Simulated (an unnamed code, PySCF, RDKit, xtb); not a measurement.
# SnAsH3Te: from the formula to a structure, part 2 of 2

Given the formula SnAsH3Te and nothing else, which arrangement of the atoms is the most stable in the gas at 298.15 K, and what are its properties?

xtb, the unnamed code and PySCF; isolated molecules. The steps go on from the part before.

### Step 10. c753a at MP2/def2-TZVPP

Input file input.yaml:

```yaml
crystal:
  periodic: [false, false, false]
  atoms:
    - {symbol: As, position_ang: [0.046749, -1.853057, 0.061365]}
    - {symbol: Sn, position_ang: [-0.350727, 0.778515, -0.477495]}
    - {symbol: Te, position_ang: [0.578728, 1.569646, 2.034230]}
    - {symbol: H, position_ang: [-1.043597, -1.801675, 1.134577]}
    - {symbol: H, position_ang: [-0.944343, -2.309149, -1.016103]}
    - {symbol: H, position_ang: [0.894300, 0.026565, 2.604293]}
basis:
  gaussian: {orbitals: def2-TZVPP}
magnetization: {spin_polarized: false, initial_magnetization: 0}
correlation: {method: mp2, frozen_orbitals: {Te: 4, As: 9, H: 0, Sn: 4}}
```

On the command line:

```bash
$ dft run input.yaml --threads 1 --pin off --max-ram 2610MiB --events-out events.jsonl --progress --plain --runs-dir runs
```

What it wrote:

```text
Warning: RAYON_NUM_THREADS=1 ignored (pool sized by the plan → 1); use --threads N
Functional definition: HF
  name "HF"
  exchange = exact_x
  correlation = 0
1497 factors; integrals over basis functions are off by at most 9.9e-4 eV
mean field evaluation 1: about -73914.1592 eV, gradient 1.3e1 eV
mean field evaluation 2: about -73914.3351 eV, gradient 1.4e1 eV
mean field evaluation 4: about -73915.4678 eV, gradient 2.8e0 eV
mean field evaluation 8: about -73915.5214 eV, gradient 3.0e-1 eV
mean field -73915.52252792 eV, -2716.3453511603 hartree, gradient 2.0e-6 eV, S^2 0.000000; 0 other end points of the search recorded, 0 dependent functions left out
17 core orbitals not correlated: weight in the atoms' cores, before any rotation towards them, 1.000 or more for the frozen orbitals, at most 0.000 for the correlated occupied ones
reference -73915.52252792 eV, -2716.3453511603 hartree; 24, 24 occupied and 149, 149 virtual orbitals, 1497 factors
second order -28.49526752 eV of doubles, -0.00000000 eV of singles
Total energy: -73944.01779544 eV, -2717.3925329271 hartree
```

Wall time 4.5 s (1 thread of AMD EPYC 9R45 (Zen 5), shared host).

### Step 11. c221a at CCSD(T)/def2-SVP

Input file input.yaml:

```yaml
crystal:
  periodic: [false, false, false]
  atoms:
    - symbol: As
      position_ang: [1.096548, -0.208286, 0.418934]
    - symbol: Sn
      position_ang: [-2.529401, -2.028090, 0.439013]
    - symbol: Te
      position_ang: [-1.432350, 0.509613, 0.680514]
    - symbol: H
      position_ang: [-0.891556, -2.738290, 0.265445]
    - symbol: H
      position_ang: [1.630620, 1.226197, 0.552168]
    - symbol: H
      position_ang: [1.308535, -0.452376, 1.917076]
basis:
  gaussian:
    orbitals: def2-SVP
correlation:
  method: ccsd_t
  frozen_orbitals: {Te: 4, As: 9, H: 0, Sn: 4}
```

On the command line:

```bash
$ dft run input.yaml --threads 1 --pin off --max-ram 2610MiB --events-out events.jsonl --progress --plain --runs-dir runs
```

What it wrote (excerpt; [...] marks lines left out):

```text
Warning: RAYON_NUM_THREADS=1 ignored (pool sized by the plan → 1); use --threads N
[... 2 set-up lines as earlier in the session ...]
[...]
1144 factors; integrals over basis functions are off by at most 1.1e-3 eV
[...]
mean field -73907.19878220 eV, -2716.0394591473 hartree, gradient 2.5e-6 eV, S^2 0.000000; 2 other end points of the search recorded, 0 dependent functions left out
17 core orbitals not correlated: weight in the atoms' cores, before any rotation towards them, 1.000 or more for the frozen orbitals, at most 0.000 for the correlated occupied ones
reference -73907.19878220 eV, -2716.0394591473 hartree; 24, 24 occupied and 58, 58 virtual orbitals, 1144 factors
second order -12.25064469 eV of doubles, -0.00000000 eV of singles
cycle   1  -12.62663068 eV  change   -3.8e-1 eV  update   1.1e-1
[...]
cycle  10  -13.17534944 eV  change    3.9e-5 eV  update   3.7e-5
perturbative correction -0.45585638 eV, -0.0167524130 hartree
Total energy: -73920.82998803 eV, -2716.5403967218 hartree
```

It took 9 s on 1 thread of AMD EPYC 9R45 (Zen 5), shared host.

### Step 12. Free energies and the winner

Energies in kcal/mol from c753a; G adds the thermal terms to the CCSD(T)/def2-SVP + MP2/def2-TZVPP - MP2/def2-SVP energy. The columns left of the relaxed level are at the tight-binding geometries.

| label | SMILES | spin | GFN2-xTB | HF/STO-3G | r2SCAN-D4/def2-SVP | B3LYP-D3(BJ)/def2-SVP | HF/def2-SVP | MP2/def2-SVP | CCSD(T)/def2-SVP + MP2/def2-TZVPP - MP2/def2-SVP | G | share at equilibrium | T1 |
| --- | --- | --- | --- | --- | --- | --- | --- | --- | --- | --- | --- | --- |
| c753a | [AsH2][Sn][TeH] ‡ | singlet | 0.0 | 0.0 | 0.0 | 0.0 | 0.0 | 0.0 | 0.0 | 0.0 | 100.0 % | 0.013 |
| c221a | [AsH2][Te][SnH] ‡ | singlet | -8.6 | 3.5 | 6.6 | 5.8 | 5.6 | 6.7 | 6.7 | 6.5 | < 0.1 % | 0.014 |
| c689a | [AsH2][Te][SnH] ‡ | singlet | -6.3 | 17.7 | 11.2 | 10.2 | 13.3 | 10.2 | 9.0 | 9.6 | < 0.1 % | 0.012 |

‡ marks the bonded skeleton alone, with all bonds drawn single: no Lewis structure was assigned that passes a check against the bond lengths.

Lowest found: c753a, `[AsH2][Sn][TeH]` ‡, a singlet of point group C1. Bond lengths: As1–Sn2 2.715 Å, Sn2–Te3 2.793 Å, As1–H4 1.531 Å, As1–H5 1.533 Å, Te3–H6 1.675 Å. Angles: As1–Sn2–Te3 92.7°, Sn2–As1–H4 90.1°, Sn2–As1–H5 93.1°, Sn2–Te3–H6 96.2°, H4–As1–H5 92.4°.

```xyz
6

As    0.0467   -1.8531    0.0614
Sn   -0.3507    0.7785   -0.4775
Te    0.5787    1.5696    2.0342
H    -1.0436   -1.8017    1.1346
H    -0.9443   -2.3091   -1.0161
H     0.8943    0.0266    2.6043
```

‡ marks the bonded skeleton alone, with all bonds drawn single: no Lewis structure was assigned that passes a check against the bond lengths.

### Step 13. Density, orbitals and dipole (PBE0/def2-TZVPD)

Input file input.yaml:

```yaml
crystal:
  periodic: [false, false, false]
  atoms:
    - {symbol: As, position_ang: [0.046749, -1.853057, 0.061365]}
    - {symbol: Sn, position_ang: [-0.350727, 0.778515, -0.477495]}
    - {symbol: Te, position_ang: [0.578728, 1.569646, 2.034230]}
    - {symbol: H, position_ang: [-1.043597, -1.801675, 1.134577]}
    - {symbol: H, position_ang: [-0.944343, -2.309149, -1.016103]}
    - {symbol: H, position_ang: [0.894300, 0.026565, 2.604293]}
basis:
  gaussian: {orbitals: def2-TZVPD}
total_charge: 0
hamiltonian: {xc: {name: PBE0}}
output: {forces: true, orbitals: {seedname: orbitals}}
magnetization: {spin_polarized: false, initial_magnetization: 0}
```

On the command line:

```bash
$ dft run input.yaml --threads 1 --pin off --max-ram 2610MiB --events-out events.jsonl --progress --plain --runs-dir runs
```

What it wrote (excerpt; [...] marks lines left out):

```text
Warning: RAYON_NUM_THREADS=1 ignored (pool sized by the plan → 1); use --threads N
Functional definition: PBE0
  name "PBE0"
[...]
1555 factors; their error is unknown
[...]
mean field -74009.45440977 eV, -2719.7972841490 hartree, gradient 7.1e-5 eV, S^2 0.000000; 0 other end points of the search recorded, 0 dependent functions left out
[...]
reference -74009.45444682 eV, -2719.7972855106 hartree; 41, 41 occupied and 155, 155 virtual orbitals, 1555 factors
Total energy: -74009.45444682 eV, -2719.7972855106 hartree
Atom 0 at     0.046749    -1.853057     0.061365 Å, force    -0.209366     0.247536    -0.066530 eV/Å
Atom 1 at    -0.350727     0.778515    -0.477495 Å, force     0.151281    -0.217853     0.359020 eV/Å
Atom 2 at     0.578728     1.569646     2.034230 Å, force    -0.064425    -0.298548    -0.205846 eV/Å
Atom 3 at    -1.043597    -1.801675     1.134577 Å, force     0.088134     0.003295    -0.091612 eV/Å
Atom 4 at    -0.944343    -2.309149    -1.016103 Å, force     0.080914     0.049771     0.093248 eV/Å
Atom 5 at     0.894300     0.026565     2.604293 Å, force    -0.046538     0.215799    -0.088280 eV/Å
Dipole moment:    -0.150685     0.104425    -0.257270 e Å
```

Run time: 6 s. Hardware: 1 thread of AMD EPYC 9R45 (Zen 5), shared host; peak memory 0.66 GiB.

### Step 14. Frequencies after a tight-binding relaxation (GFN2-xTB)

Input file start.xyz:

```xyz
6
c753a
As     0.046749    -1.853057     0.061365
Sn    -0.350727     0.778515    -0.477495
Te     0.578728     1.569646     2.034230
H     -1.043597    -1.801675     1.134577
H     -0.944343    -2.309149    -1.016103
H      0.894300     0.026565     2.604293
```

On the command line:

```bash
$ xtb start.xyz --gfn 2 --ohess tight
```

What it wrote (excerpt; [...] marks lines left out):

```text
* xtb version 6.7.1
[...]
          :  # basis functions                  33          :
[...]
          :  # electrons                        18          :
[...]
          :  Hamiltonian                  GFN2-xTB          :
[...]
          :  net charge                          0          :
          :  unpaired electrons                  0          :
[...]
   *** convergence criteria satisfied after 32 iterations ***
[...]
   *** GEOMETRY OPTIMIZATION CONVERGED AFTER 27 ITERATIONS ***
[...]
   *** convergence criteria satisfied after 3 iterations ***
[...]
         ::                     SUMMARY                     ::
         :::::::::::::::::::::::::::::::::::::::::::::::::::::
         :: total energy              -9.142994542954 Eh    ::
         :: gradient norm              0.000308009950 Eh/a0 ::
         :: HOMO-LUMO gap              2.260216183000 eV    ::
         ::.................................................::
         :: SCC energy                -9.162274835041 Eh    ::
         :: -> isotropic ES            0.000300991025 Eh    ::
         :: -> anisotropic ES          0.000442387328 Eh    ::
         :: -> anisotropic XC         -0.002000361166 Eh    ::
         :: -> dispersion             -0.005562657374 Eh    ::
         :: repulsion energy           0.019280292087 Eh    ::
         :: add. restraining           0.000000000000 Eh    ::
         :: total charge              -0.000000000000 e     ::
         :::::::::::::::::::::::::::::::::::::::::::::::::::::
[...]
         9        2.0000           -0.3447221              -9.3804 (HOMO)
        10                         -0.2616607              -7.1202 (LUMO)
[...]
     #   Z          covCN         q      C6AA      α(0)
     1  33 As       2.865     0.006   214.120    26.818
     2  50 Sn       1.855     0.103   466.785    46.407
     3  52 Te       1.890    -0.022   423.246    38.025
     4   1 H        0.971    -0.042     3.896     3.085
     5   1 H        0.971    -0.050     4.072     3.154
     6   1 H        0.951     0.006     2.958     2.688
[...]
          | TOTAL ENERGY               -9.142994542922 Eh   |
          | TOTAL ENTHALPY             -9.115078472839 Eh   |
          | TOTAL FREE ENERGY          -9.157363197228 Eh   |
          | GRADIENT NORM               0.000307963065 Eh/α |
[...]
```

### Step 15. Electronic excitations (TD-PBE0/def2-SVPD)

An in-house driver calls PySCF's response routines at TD-PBE0/def2-SVPD; it has no typed input.

What it wrote:

```text
coarse grid: 30800 points
cycle   1  E = -2711.5497457306  dE = -4.418e+01  |g| = 4.280e+00  |ddm| = 1.389e+01
cycle   2  E = -2582.1682970722  dE =  1.294e+02  |g| = 1.556e+01  |ddm| = 1.263e+02
cycle   3  E = -2712.4198246111  dE = -1.303e+02  |g| = 3.226e+00  |ddm| = 1.222e+02
cycle   4  E = -2713.1863431752  dE = -7.665e-01  |g| = 2.735e+00  |ddm| = 1.107e+01
cycle   5  E = -2718.7677979319  dE = -5.581e+00  |g| = 1.170e+00  |ddm| = 6.296e+00
cycle   6  E = -2719.2307692891  dE = -4.630e-01  |g| = 7.320e-01  |ddm| = 2.719e+00
cycle   7  E = -2719.4781049059  dE = -2.473e-01  |g| = 2.661e-01  |ddm| = 1.695e+00
cycle   8  E = -2719.5055093817  dE = -2.740e-02  |g| = 7.719e-02  |ddm| = 5.311e-01
cycle   9  E = -2719.5067123933  dE = -1.203e-03  |g| = 2.400e-02  |ddm| = 1.483e-01
cycle  10  E = -2719.5070074429  dE = -2.950e-04  |g| = 4.233e-03  |ddm| = 4.482e-02
cycle  11  E = -2719.5070183329  dE = -1.089e-05  |g| = 2.052e-03  |ddm| = 1.271e-02
cycle  12  E = -2719.5070201871  dE = -1.854e-06  |g| = 4.533e-04  |ddm| = 4.628e-03
final grid: 57280 points
cycle  13  E = -2719.5070846384  dE =  6.600e-08  |g| = 6.805e-04  |ddm| = 2.493e-03
cycle  14  E = -2719.5070842486  dE =  3.899e-07  |g| = 1.152e-03  |ddm| = 3.213e-03
cycle  15  E = -2719.5070848630  dE = -6.144e-07  |g| = 6.975e-05  |ddm| = 2.011e-03
cycle  16  E = -2719.5070848650  dE = -2.032e-09  |g| = 1.413e-05  |ddm| = 1.310e-04
cycle  17  E = -2719.5070848650  dE = -2.456e-11  |g| = 4.579e-06  |ddm| = 2.437e-05
converged SCF energy = -2719.5070848650

Static polarisability (au): isotropic 135.406, principal 94.428 137.819 173.971

Singlet excitations
state   eV       nm        f      main configurations
  1   2.4056    515.4   0.00658   H->L 0.98
  2   3.1387    395.0   0.04393   H-1->L 0.93
  3   3.2806    377.9   0.00090   H-2->L 0.99
  4   4.3233    286.8   0.02071   H->L+2 0.36, H-1->L+1 0.24, H->L+1 0.19
  5   4.4007    281.7   0.03749   H->L+2 0.55, H-1->L+1 0.31
  6   4.4311    279.8   0.02048   H-3->L 0.47, H-1->L+1 0.17, H-1->L+2 0.16
  7   4.5776    270.8   0.01342   H-1->L+2 0.74, H-1->L+1 0.19
  8   4.7186    262.8   0.10794   H->L+1 0.41, H-3->L 0.29, H-2->L+1 0.15

Triplet excitations (Tamm-Dancoff, eV): 1.7712 2.2954 2.8745
```

The roots found:

| excited state | energy (eV) | strength |
| --- | --- | --- |
| 1 | 2.406 | 0.0066 |
| 2 | 3.139 | 0.0439 |
| 3 | 3.281 | 0.0009 |
| 4 | 4.323 | 0.0207 |
| 5 | 4.401 | 0.0375 |
| 6 | 4.431 | 0.0205 |
| 7 | 4.578 | 0.0134 |
| 8 | 4.719 | 0.1079 |

### Step 16. The cation at the same geometry (PBE0/def2-TZVPD)

Input file input.yaml:

```yaml
crystal:
  periodic: [false, false, false]
  atoms:
    - symbol: As
      position_ang: [0.046749, -1.853057, 0.061365]
    - symbol: Sn
      position_ang: [-0.350727, 0.778515, -0.477495]
    - symbol: Te
      position_ang: [0.578728, 1.569646, 2.034230]
    - symbol: H
      position_ang: [-1.043597, -1.801675, 1.134577]
    - symbol: H
      position_ang: [-0.944343, -2.309149, -1.016103]
    - symbol: H
      position_ang: [0.894300, 0.026565, 2.604293]
basis:
  gaussian: {orbitals: def2-TZVPD}
total_charge: 1
magnetization: {spin_polarized: true, initial_magnetization: 1}
hamiltonian: {xc: {name: PBE0}}
```

On the command line:

```bash
$ dft run input.yaml --threads 1 --pin off --max-ram 2610MiB --events-out events.jsonl --progress --plain --runs-dir runs
```

What it wrote:

```text
Warning: RAYON_NUM_THREADS=1 ignored (pool sized by the plan → 1); use --threads N
[... 2 set-up lines as earlier in the session ...]
  parameter a = 0.25
  parameter kappa = 0.804
  parameter beta = 0.06672455060314922
  exchange = (1 - a)*pbe_x(kappa = kappa, mu = beta*pi^2/3) + a*exact_x
  correlation = pbe_c(beta = beta)
1555 factors; their error is unknown
mean field evaluation 1: about -73998.2047 eV, gradient 1.9e1 eV
mean field evaluation 2: about -73988.1550 eV, gradient 4.3e1 eV
mean field evaluation 4: about -74000.8068 eV, gradient 4.3e0 eV
mean field evaluation 8: about -74000.9275 eV, gradient 2.4e-1 eV
mean field evaluation 16: about -74001.4037 eV, gradient 4.2e-3 eV
mean field evaluation 32: about -74001.4037 eV, gradient 3.6e-5 eV
mean field -74001.40368698 eV, -2719.5014255437 hartree, gradient 1.2e-5 eV, S^2 0.764809; 7 other end points of the search recorded, 0 dependent functions left out
reference -74001.40372201 eV, -2719.5014268309 hartree; 41, 40 occupied and 155, 156 virtual orbitals, 1555 factors
Total energy: -74001.40372201 eV, -2719.5014268309 hartree
```

Wall time 21 s (1 thread of AMD EPYC 9R45 (Zen 5), shared host); peak memory 0.84 GiB.

Difference from the parent: 8.05 eV.

### Step 17. The anion at the same geometry (PBE0/def2-TZVPD)

Input file input.yaml:

```yaml
crystal:
  periodic: [false, false, false]
  atoms:
    - {symbol: As, position_ang: [0.046749, -1.853057, 0.061365]}
    - {symbol: Sn, position_ang: [-0.350727, 0.778515, -0.477495]}
    - {symbol: Te, position_ang: [0.578728, 1.569646, 2.034230]}
    - {symbol: H, position_ang: [-1.043597, -1.801675, 1.134577]}
    - {symbol: H, position_ang: [-0.944343, -2.309149, -1.016103]}
    - {symbol: H, position_ang: [0.894300, 0.026565, 2.604293]}
basis:
  gaussian: {orbitals: def2-TZVPD}
total_charge: -1
magnetization: {spin_polarized: true, initial_magnetization: 1}
hamiltonian: {xc: pbe0}
scf: {lower_state_search: off}
```

On the command line:

```bash
$ dft run input.yaml --threads 1 --pin off --max-ram 2610MiB --events-out events.jsonl --progress --plain --runs-dir runs
```

What it wrote (excerpt; [...] marks lines left out):

```text
Warning: RAYON_NUM_THREADS=1 ignored (pool sized by the plan → 1); use --threads N
[... 2 set-up lines as earlier in the session ...]
[...]
1555 factors; their error is unknown
[...]
mean field -74010.84395047 eV, -2719.8483488279 hartree, gradient 3.1e-6 eV, S^2 0.755258; 0 other end points of the search recorded, 0 dependent functions left out
reference -74010.84399309 eV, -2719.8483503944 hartree; 42, 41 occupied and 154, 155 virtual orbitals, 1555 factors
Total energy: -74010.84399309 eV, -2719.8483503944 hartree
Checks for a lower state left out: stability, starts, cluster_reference, orbital_swaps, neighbouring_geometries, increment
```

It took 4.8 s on 1 thread of AMD EPYC 9R45 (Zen 5), shared host; peak memory 0.66 GiB.

Parent less the species with the added electron: 1.39 eV.

### Step 18. The triplet at the same geometry (PBE0/def2-TZVPD)

Input file input.yaml:

```yaml
basis:
  gaussian: {orbitals: def2-TZVPD}
crystal:
  periodic: [false, false, false]
  atoms:
    - symbol: As
      position_ang: [0.046749, -1.853057, 0.061365]
    - symbol: Sn
      position_ang: [-0.350727, 0.778515, -0.477495]
    - symbol: Te
      position_ang: [0.578728, 1.569646, 2.034230]
    - symbol: H
      position_ang: [-1.043597, -1.801675, 1.134577]
    - symbol: H
      position_ang: [-0.944343, -2.309149, -1.016103]
    - symbol: H
      position_ang: [0.894300, 0.026565, 2.604293]
total_charge: 0
magnetization: {spin_polarized: true, initial_magnetization: 2}
hamiltonian: {xc: {name: PBE0}}
```

On the command line:

```bash
$ dft run input.yaml --threads 1 --pin off --max-ram 2610MiB --events-out events.jsonl --progress --plain --runs-dir runs
```

What it wrote (excerpt; [...] marks lines left out):

```text
Warning: RAYON_NUM_THREADS=1 ignored (pool sized by the plan → 1); use --threads N
[... 7 set-up lines as earlier in the session ...]
1555 factors; their error is unknown
mean field evaluation 1: about -74006.6338 eV, gradient 1.0e1 eV
mean field evaluation 2: about -74006.6904 eV, gradient 1.0e1 eV
mean field evaluation 4: about -74007.1699 eV, gradient 8.5e-1 eV
mean field evaluation 8: about -74007.1784 eV, gradient 7.0e-2 eV
mean field evaluation 16: about -74007.6533 eV, gradient 4.2e-3 eV
mean field evaluation 32: about -74007.6533 eV, gradient 7.8e-6 eV
mean field -74007.65330150 eV, -2719.7310946412 hartree, gradient 7.8e-6 eV, S^2 2.009298; 5 other end points of the search recorded, 0 dependent functions left out
reference -74007.65333968 eV, -2719.7310960441 hartree; 42, 40 occupied and 154, 156 virtual orbitals, 1555 factors
Total energy: -74007.65333968 eV, -2719.7310960441 hartree
```

It took 15 s on 1 thread of AMD EPYC 9R45 (Zen 5), shared host; peak memory 0.78 GiB.

It lies 1.80 eV above the singlet.

### Step 19. Summary of results

What follows sums up all 2 parts.

| quantity | value |
| --- | --- |
| lowest structure found | [AsH2][Sn][TeH] ‡, singlet, C1 |
| next finalist | [AsH2][Te][SnH] ‡, singlet, 6.5 kcal/mol higher in G |
| share at equilibrium, among the finalists | 100.0 % |
| funnel | 42 starts, 28 minima at GFN2-xTB, 19 screening runs, 6 relaxed, 3 ranked |
| harmonic wavenumbers, lowest and highest (B3LYP-D3(BJ)/def2-SVP) | 60 and 2176 cm⁻¹ |
| rotational constants, same geometry | 0.0635, 0.02095, 0.01582 cm⁻¹ |
| dipole moment (PBE0/def2-TZVPD) | 1.52 D |
| HOMO energy (PBE0/def2-TZVPD) | -6.39 eV |
| LUMO energy (PBE0/def2-TZVPD) | -2.87 eV |
| HOMO–LUMO gap (PBE0/def2-TZVPD) | 3.52 eV |
| lowest excitation (TD-PBE0/def2-SVPD) | 2.41 eV (f = 0.007) |
| strongest of the states computed, same level | 4.72 eV (f = 0.108) |
| lowest triplet excitation, same level, Tamm-Dancoff | 1.77 eV |
| vertical ionisation energy | 8.05 eV |
| vertical electron affinity | 1.39 eV |
| vertical triplet less singlet | +1.80 eV |

The lowest structure found is `[AsH2][Sn][TeH]` ‡. The margin of 6.5 kcal/mol over the next finalist is beyond the usual error of the last level; it says nothing of structures that weren't ranked. r2SCAN-D4/def2-SVP, B3LYP-D3(BJ)/def2-SVP, HF/def2-SVP and MP2/def2-SVP already put its bonding pattern lowest among the structures in one piece; GFN2-xTB favours the singlet [AsH2][Te][SnH] ‡; HF/STO-3G favours the singlet [As@@H]1[SnH2][Te]1 (c140a, not a finalist). Spin-orbit coupling, which matters for elements this heavy, is left out. 4 minima inside the window were never screened. A candidate that fell apart on refinement lay below the next finalist; fragments are not ranked, and their entropy would favour them further. A loose complex, c557, lay +4.4 kcal/mol from the best structure in one piece at the screening level; it was neither relaxed nor ranked, and may be the true minimum. The search is not exhaustive (a finite list of starts, one conformer a finalist), so a lower isomer can't be ruled out. Patterns outside the rules of the enumeration were met only by chance. The lowest isomer need not be the one that is made and kept in a bottle, which depends on barriers.

‡ marks the bonded skeleton alone, with all bonds drawn single: no Lewis structure was assigned that passes a check against the bond lengths.
